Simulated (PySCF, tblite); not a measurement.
# C₅H₇F₂GeN: geometry, infrared bands and NMR shifts

Wanted: the infrared bands and NMR shifts of C₅H₇F₂GeN (`N=C1[CH2][Ge]([F])(/[CH]=C/F)[CH2]1`), by calculation.

Computed with tblite 0.8.0 and PySCF 2.14.0, with density-fitted response routines of our own, on a single molecule in the gas phase. Atoms are numbered from 0 throughout.

## (1) Starting geometry

16 atoms, charge 0, multiplicity 1; geometry from: force field or distance geometry start.

Bonds of the start (Å): N0–C1 1.29, C1–C2 1.48, C2–Ge3 1.94, Ge3–F4 1.71, Ge3–C5 1.91, C5–C6 1.35, C6–F7 1.37, Ge3–C8 1.93, C8–C1 1.49, N0–H9 1.01, C2–H10 1.12, C2–H11 1.12, C5–H12 1.08, C6–H13 1.08, C8–H14 1.09, C8–H15 1.11.

## (2) Relaxing the molecule with GFN2-xTB

The job: settings as JSON, then the geometry in Å.

```
{"job": {"kind": "relax", "xc": "GFN2-xTB", "basis": "xTB"}, "charge": 0, "multiplicity": 1}
N     -0.712900     0.474600     2.113600
C     -1.005900     0.260300     0.872900
C     -0.938800     1.110100    -0.333000
Ge    -0.083800    -0.398100    -1.209900
F     -0.396200    -0.532800    -2.883400
C      1.699600    -0.695300    -0.602700
C      2.296800     0.327100     0.045700
F      3.575000     0.173200     0.502100
C     -1.485600    -0.868500     0.030700
H     -0.838500    -0.268700     2.789600
H     -1.924500     1.422100    -0.758800
H     -0.213700     1.953500    -0.241400
H      2.215300    -1.628000    -0.760800
H      1.760600     1.251800     0.205500
H     -1.425200    -1.827700     0.554300
H     -2.529800    -0.744700    -0.335900
```

Started as:

```bash
> OMP_NUM_THREADS=1 python probes_run.py task.json out
```

This one command runs all jobs of the session in turn.

Log:

```text
step      E/eV     max force
  0    -774.91720    4.882
  1    -775.46958    3.273
  2    -775.75090    2.168
  3    -776.02686    0.878
  4    -776.10781    0.653
  5    -776.14406    0.648
  6    -776.17904    0.574
  7    -776.21234    0.436
  8    -776.22967    0.326
  9    -776.24068    0.295
 10    -776.25278    0.302
 11    -776.26597    0.313
 12    -776.27803    0.271
 13    -776.28781    0.248
 14    -776.29595    0.240
 15    -776.30190    0.186
 16    -776.30651    0.147
 17    -776.31122    0.169
 18    -776.31679    0.173
 19    -776.32315    0.212
 20    -776.32939    0.197
 21    -776.33475    0.180
 22    -776.33977    0.189
 23    -776.34532    0.216
 24    -776.35164    0.233
 25    -776.35873    0.248
 26    -776.36668    0.253
 27    -776.37535    0.245
 28    -776.38479    0.353
 29    -776.39523    0.481
 30    -776.40601    0.453
 31    -776.41520    0.290
 32    -776.42147    0.165
 33    -776.42535    0.175
 34    -776.42864    0.199
 35    -776.43289    0.232
 36    -776.43502    0.613
 37    -776.44374    0.223
 38    -776.45097    0.254
 39    -776.45936    0.232
 40    -776.46385    0.174
 41    -776.46954    0.186
 42    -776.47571    0.252
 43    -776.48072    0.222
 44    -776.48528    0.153
 45    -776.48857    0.116
 46    -776.49114    0.110
 47    -776.49364    0.119
 48    -776.49640    0.230
 49    -776.49908    0.158
 50    -776.50171    0.125
 51    -776.50367    0.105
 52    -776.50512    0.091
 53    -776.50687    0.098
 54    -776.50831    0.107
 55    -776.50972    0.107
 56    -776.51095    0.102
 57    -776.51206    0.093
 58    -776.51296    0.083
 59    -776.51364    0.074
 60    -776.51410    0.067
 61    -776.51446    0.056
 62    -776.51486    0.049
 63    -776.51576    0.057
 64    -776.51640    0.072
 65    -776.51760    0.074
 66    -776.51873    0.079
 67    -776.51988    0.085
 68    -776.52071    0.051
 69    -776.52115    0.077
 70    -776.52144    0.050
 71    -776.52169    0.042
 72    -776.52202    0.045
 73    -776.52224    0.035
 74    -776.52250    0.028
 75    -776.52263    0.026
 76    -776.52273    0.025
 77    -776.52283    0.028
 78    -776.52295    0.030
 79    -776.52303    0.023
 80    -776.52308    0.014
 81    -776.52311    0.012
 82    -776.52313    0.018
 83    -776.52317    0.017
 84    -776.52322    0.021
 85    -776.52327    0.017
 86    -776.52331    0.016
 87    -776.52334    0.026
 88    -776.52337    0.026
 89    -776.52341    0.027
 90    -776.52347    0.028
 91    -776.52352    0.025
 92    -776.52356    0.016
 93    -776.52362    0.019
 94    -776.52370    0.028
 95    -776.52381    0.030
 96    -776.52390    0.027
 97    -776.52394    0.009
```

Step by step: (not every step is listed)

```
step  energy from step 0 (eV)  largest force (eV/Å)
   0                   0.0000                4.8817
   1                  -0.5524                3.2732
   2                  -0.8337                2.1678
   3                  -1.1097                0.8780
   4                  -1.1906                0.6527
   5                  -1.2269                0.6481
   6                  -1.2618                0.5743
   7                  -1.2951                0.4356
   8                  -1.3125                0.3256
  16                  -1.3893                0.1470
  24                  -1.4344                0.2327
  32                  -1.5043                0.1652
  40                  -1.5466                0.1743
  48                  -1.5792                0.2305
  56                  -1.5938                0.1024
  64                  -1.5992                0.0718
  72                  -1.6048                0.0454
  80                  -1.6059                0.0142
  88                  -1.6062                0.0260
  92                  -1.6064                0.0164
  93                  -1.6064                0.0188
  94                  -1.6065                0.0281
  95                  -1.6066                0.0296
  96                  -1.6067                0.0270
  97                  -1.6067                0.0094
```

Close pairs (by a distance rule), those that changed most:

```
  bond  before (Å)  after (Å)  change (Å)
C1–Ge3       2.371      2.483      +0.112
Ge3–C8       1.930      2.013      +0.083
Ge3–F4       1.708      1.782      +0.074
C2–Ge3       1.943      2.014      +0.071
Ge3–C5       1.907      1.971      +0.063
 N0–C1       1.293      1.251      -0.042
 C1–C8       1.488      1.522      +0.034
 C1–C2       1.477      1.509      +0.032
```

The final coordinates are the input of the step that follows.

## (3) Infrared spectrum with GFN2-xTB

The job: settings as JSON, then the geometry in Å.

```
{"job": {"kind": "ir", "xc": "GFN2-xTB", "basis": "xTB"}, "charge": 0, "multiplicity": 1}
N     -2.079809     0.835625     1.899271
C     -1.533359     0.406535     0.859027
C     -0.949942     1.309739    -0.199169
Ge     0.041503    -0.281943    -0.933022
F     -0.479150    -0.692364    -2.586718
C      1.990405    -0.555094    -1.037460
C      2.815403    -0.027113    -0.153887
F      4.138283    -0.218672    -0.216524
C     -1.243437    -1.023694     0.427438
H     -2.413971     0.124190     2.546395
H     -1.730371     1.662480    -0.873262
H     -0.443550     2.179021     0.209785
H      2.371397    -1.157530    -1.848358
H      2.542167     0.593242     0.688509
H     -0.911772    -1.667391     1.239388
H     -2.121396    -1.478087    -0.032826
```

Log:

```text
mode    cm-1     km/mol
  1      25.9      0.75
  2      32.1      2.21
  3      83.6      4.10
  4      93.8      6.49
  5     137.5     14.98
  6     142.9     12.97
  7     222.9      1.60
  8     233.3      4.72
  9     296.8      5.30
 10     365.4     26.62
 11     393.5     10.22
 12     429.8     32.55
 13     454.1    131.95
 14     520.1      3.34
 15     566.3     41.95
 16     654.3      5.16
 17     687.2     54.36
 18     702.3     25.08
 19     722.2     88.36
 20     823.1     56.79
 21     851.0      6.19
 22     969.8     38.86
 23     975.1     15.17
 24    1028.7     51.99
 25    1056.0      3.35
 26    1069.3    169.28
 27    1094.5     14.77
 28    1115.4      7.06
 29    1134.2     38.18
 30    1252.3    141.58
 31    1254.3      6.78
 32    1388.5     28.61
 33    1392.0      2.34
 34    1657.4    202.60
 35    1763.6    216.38
 36    2967.2      4.50
 37    2973.2      4.30
 38    2995.7     16.97
 39    3018.7      8.81
 40    3060.6     16.68
 41    3072.2      4.52
 42    3330.5     19.89
```

The strongest bands and the atoms that carry them (share of the mass-weighted mode):

```
cm⁻¹  km/mol                                 atoms
 454   131.9                     F4 68 %, Ge3 25 %
 687    54.4                     C5 28 %, H12 13 %
 722    88.4  H11 18 %, H14 16 %, C8 14 %, C2 13 %
 823    56.8           H9 56 %, H15 15 %, H10 11 %
1069   169.3   F7 32 %, C6 32 %, H12 17 %, C5 14 %
1252   141.6             H9 46 %, C1 32 %, N0 14 %
1657   202.6                      C6 52 %, C5 44 %
1764   216.4                      C1 62 %, N0 35 %
```

## (4) Shielding tensors: PBE0/pcSseg-1

The job, as its differences from that of step 3:

```diff
@@ -1,2 +1,2 @@
-{"job": {"kind": "ir", "xc": "GFN2-xTB", "basis": "xTB"}, "charge": 0, "multiplicity": 1}
+{"job": {"kind": "nmr", "xc": "PBE0", "basis": "pcSseg-1"}, "charge": 0, "multiplicity": 1}
 N     -2.079809     0.835625     1.899271
```

Level: GIAO PBE0/pcSseg-1 NMR shielding, non-relativistic, gas phase.

Log:

```text
coarse grid: 66344 points
cycle   1  E = -2524.9645251685  dE =  4.775e-01  |g| = 1.218e+00  |ddm| = 3.896e+00
cycle   2  E = -2524.7078585886  dE =  2.567e-01  |g| = 1.742e+00  |ddm| = 2.060e+00
cycle   3  E = -2525.1384595201  dE = -4.306e-01  |g| = 2.690e-01  |ddm| = 1.435e+00
cycle   4  E = -2525.1501375984  dE = -1.168e-02  |g| = 9.677e-02  |ddm| = 2.530e-01
cycle   5  E = -2525.1517748237  dE = -1.637e-03  |g| = 2.840e-02  |ddm| = 8.576e-02
cycle   6  E = -2525.1519365462  dE = -1.617e-04  |g| = 7.408e-03  |ddm| = 2.561e-02
cycle   7  E = -2525.1519469464  dE = -1.040e-05  |g| = 1.719e-03  |ddm| = 8.018e-03
cycle   8  E = -2525.1519475799  dE = -6.335e-07  |g| = 5.574e-04  |ddm| = 1.845e-03
final grid: 140888 points
cycle   9  E = -2525.1519761375  dE =  2.580e-08  |g| = 8.398e-04  |ddm| = 1.889e-03
cycle  10  E = -2525.1519758971  dE =  2.404e-07  |g| = 1.355e-03  |ddm| = 1.488e-03
cycle  11  E = -2525.1519762832  dE = -3.861e-07  |g| = 1.383e-04  |ddm| = 9.615e-04
cycle  12  E = -2525.1519762876  dE = -4.402e-09  |g| = 2.083e-05  |ddm| = 1.182e-04
cycle  13  E = -2525.1519762877  dE = -7.003e-11  |g| = 6.265e-06  |ddm| = 1.923e-05
converged SCF energy = -2525.1519762877

GIAO shielding tensors (ppm)
atom      isotropic    diamagn.    paramagn.     s11        s22        s33       span
  0 N      -81.546     317.840    -399.386   -391.512    -65.392    212.265    603.777
  1 C        9.142     255.114    -245.971   -100.743      7.470    120.700    221.443
  2 C      135.696     255.331    -119.635     90.727    150.004    166.356     75.630
  3 Ge    1265.876    2753.343   -1487.467   1122.742   1143.930   1530.957    408.215
  4 F      371.327     475.625    -104.298    357.227    358.199    398.555     41.328
  5 C       76.474     261.557    -185.083    -13.362     97.948    144.837    158.198
  6 C       19.572     255.291    -235.719    -90.400     68.402     80.714    171.114
  7 F      239.640     467.411    -227.771    107.034    248.829    363.056    256.022
  8 C      134.873     258.337    -123.464     87.540    150.487    166.592     79.052
  9 H       21.089      31.833     -10.744     12.401     24.843     26.024     13.623
 10 H       27.946      29.913      -1.967     24.698     26.502     32.637      7.940
 11 H       28.636      31.572      -2.936     24.476     27.257     34.175      9.699
 12 H       25.867      29.185      -3.318     23.204     26.326     28.072      4.869
 13 H       24.886      32.022      -7.136     20.687     24.029     29.942      9.254
 14 H       29.061      32.652      -3.591     24.888     27.965     34.331      9.442
 15 H       28.170      30.585      -2.415     24.711     27.126     32.673      7.962
```

Run time: 52 s. Hardware: 1 thread of Arm Neoverse V2, shared host; peak memory 0.91 GiB.

Shifts follow as δ = σ(reference) − σ, with reference shieldings (ppm) from runs at the same level and on the same kind of geometry: ¹H TMS 31.72, ¹³C TMS 186.9, ¹⁹F CFCl3 170.9, ¹⁵N NH3 267.7, ⁷³Ge GeMe4 1331. The references are single molecules in the gas phase, so shifts against H2O, NH3, PH3, H3PO4 or CFCl3 are not on the usual liquid scales and can be off by tens of ppm.

```
atoms                                       environment  σ (ppm)  δ (ppm)
   C1                                        C=N carbon      9.1    177.8
   C6                                         alkene CH     19.6    167.4
   C5                                         alkene CH     76.5    110.5
   C8                              sp3 CH2 bonded to Ge    134.9     52.1
   C2                              sp3 CH2 bonded to Ge    135.7     51.2
   H9                     hydrogen on an imine nitrogen    21.09    10.63
  H13                          hydrogen on an alkene CH    24.89     6.83
  H12                          hydrogen on an alkene CH    25.87     5.85
  H10               hydrogen on an sp3 CH2 bonded to Ge    27.95     3.77
  H15               hydrogen on an sp3 CH2 bonded to Ge    28.17     3.55
  H11               hydrogen on an sp3 CH2 bonded to Ge    28.64     3.08
  H14               hydrogen on an sp3 CH2 bonded to Ge    29.06     2.66
   N0                                    imine nitrogen    -81.5    349.3
  Ge3  germanium bonded to 3 C, F, in a 4-membered ring     1266       65
   F7                                  vinylic fluorine    239.6    -68.7
   F4                             fluorine bonded to Ge    371.3   -200.4
```

Charges from the same density, by scheme (e):

```
atoms  Mulliken    IAO  Hirshfeld  ESP fit
   N0     -0.32  -0.45      -0.25    -0.81
   C1     -0.03   0.19       0.08     0.77
   C2     -0.42  -0.54      -0.16    -0.75
  Ge3      1.16   1.15       0.50     0.89
   F4     -0.50  -0.53      -0.27    -0.39
   C5     -0.54  -0.46      -0.16    -0.58
   C6      0.29   0.18       0.06     0.15
   F7     -0.27  -0.26      -0.08    -0.15
   C8     -0.44  -0.57      -0.16    -0.72
```

Mayer bond orders: N0–C1 2.11, C1–C2 0.93, C2–Ge3 0.91, Ge3–F4 0.80, Ge3–C5 0.85, C5–C6 1.83, C6–F7 0.96, Ge3–C8 0.89, C8–C1 0.94.

Ring of atoms C1, C2, Ge3, C8: NICS(0) 4.5, NICS(1) -0.9, NICS(1)zz 3.6 ppm (means of both faces).

The fields below are evaluated on a grid from the run's orbitals.

Frontier orbitals at PBE0/pcSseg-1, with the share of their density that lies nearest to each atom:

```
orbital  energy (eV)                     lies on
   HOMO        -7.26    N0 49 %; C8 13 %; H9 8 %
   LUMO        -0.84  C6 32 %; C5 24 %; Ge3 12 %
```

ELF in a plane through or near 7 of the atoms.

Ten even steps from '0' (0.00) to '9' (1.00):
```
0000000000000000000000000000
0000000000000000000000000000
0000000000000000000000000000
0000000000000000000000000000
0000000015400000001210000000
0000131079970000047764100000
0001464099980000158986200000
0002687479930001477486200000
0002686434200002548565100000
0000331498542211574853100000
0000000342661221455632000000
0000017973827513232100000000
0000059996422313211000000000
0000018971023310021000000000
0000001410047630000000000000
0000000000157740000000000000
0000000000023310000000000000
0000000000000000000000000000
0000000000000000000000000000
0000000000000000000000000000
```
The map spans 13.1 Å across and 10.3 Å up, centred on the molecule. Atoms in the plane (x, y in Å): N0 (2.7, 1.2), C1 (1.8, 0.3), Ge3 (-0.4, -0.9), C5 (-2.3, -0.4), C6 (-2.7, 0.8), H12 (-3.0, -1.2), H13 (-2.1, 1.7).

On the surface of density 0.002 e/bohr³ the electrostatic potential runs from -1.70 V near N0 to 1.82 V near H13.

## (5) Summary of results

| quantity | value |
| --- | --- |
| strongest single infrared mode (GFN2-xTB) | 1764 cm⁻¹, 216 km/mol |
| zero-point energy (GFN2-xTB) | 67.2 kcal/mol |
| ¹³C shifts against TMS (PBE0/pcSseg-1) | 177.8, 167.4, 110.5, 52.1, 51.2 ppm |
| ¹H shifts against TMS (PBE0/pcSseg-1) | 10.63, 6.83, 5.85, 3.77, 3.55, 3.08, 2.66 ppm |
| ¹⁵N shifts against NH3 (PBE0/pcSseg-1) | 349.3 ppm |
| ⁷³Ge shifts against GeMe4 (PBE0/pcSseg-1) | 65 ppm |
| ¹⁹F shifts against CFCl3 (PBE0/pcSseg-1) | -68.7, -200.4 ppm |
| surface potential, least and greatest | -1.70 V and 1.82 V |

**Reading.** Over 97 steps the energy fell by 1.607 eV; of the close pairs, C1–Ge3 changed most, 2.371 to 2.483 Å. All 42 modes are real, so the xTB geometry is a minimum. The strongest single mode, at 1764 cm⁻¹, moves mainly C1 and N0. Unscaled tight-binding wavenumbers are off by several per cent, some by more. Its intensities can rank the bands wrongly. At PBE0/pcSseg-1: Shielding is most anisotropic at N0 (span 604 ppm, paramagnetic term -399 ppm). By nearest atom (PBE0/pcSseg-1), the HOMO sits on N0 49 %; C8 13 % and the LUMO on C6 32 %; C5 24 %. Spin-orbit coupling is left out, which matters for shieldings and couplings at and beside the heavy atoms.
